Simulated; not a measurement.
**SrCd: properties at the relaxed cell**

Computed with an electronic-structure code (DFT PBE, scalar-relativistic, plane waves, PAW, unless a step's input says otherwise).

## Step 1: The structure to begin with

Symmetry: Pm-3m, No. 221, cubic system. Conventional cell: a = 4.072 Å, b = 4.072 Å, c = 4.072 Å, α = 90.00°, β = 90.00°, γ = 90.00°. Around Sr (site symmetry m-3m) lie 8 Cd at 3.53 Å. Around Cd (site symmetry m-3m) lie 8 Sr at 3.53 Å.

As a file:

```xyz
2
Lattice="4.0722 0.0000 0.0000 0.0000 4.0722 0.0000 0.0000 0.0000 4.0722" Properties=species:S:1:pos:R:3 pbc="T T T"
Sr    2.0361    2.0361    2.0361
Cd    0.0000    0.0000    0.0000
```

This cell was relaxed beforehand with the same method: volume 33.76 Å³/atom, gap on the mesh none (metal).

## Step 2: The cell as listed, for comparison

input.yaml reads:

```yaml
crystal:
  lattice:
    - [4.003, 0.0, 0.0]
    - [0.0, 4.003, 0.0]
    - [0.0, 0.0, 4.003]
  atoms:
    - { symbol: Sr, position: [0.5, 0.5, 0.5] }
    - { symbol: Cd, position: [0.0, 0.0, 0.0] }
basis:
  ecutwfc: 420
kpoints:
  mp_grid: { grid: [10, 10, 10] }
hamiltonian:
  xc: pbe
scf:
  occupations: { method: gaussian, width: 0.1 }
output:
  forces: true
  stress: true
  eigenvalues: true
  populations: true
```

The run is started by

```bash
$ dft run input.yaml --threads 1 --pin off --max-ram 2560MiB --backend cpu --events-out ev --progress --plain --runs-dir out
```

What time and memory should one allow on 1 thread of AMD EPYC 9R14 (Zen 4), shared host?

About 2.1 s, with a peak of 0.41 GiB.
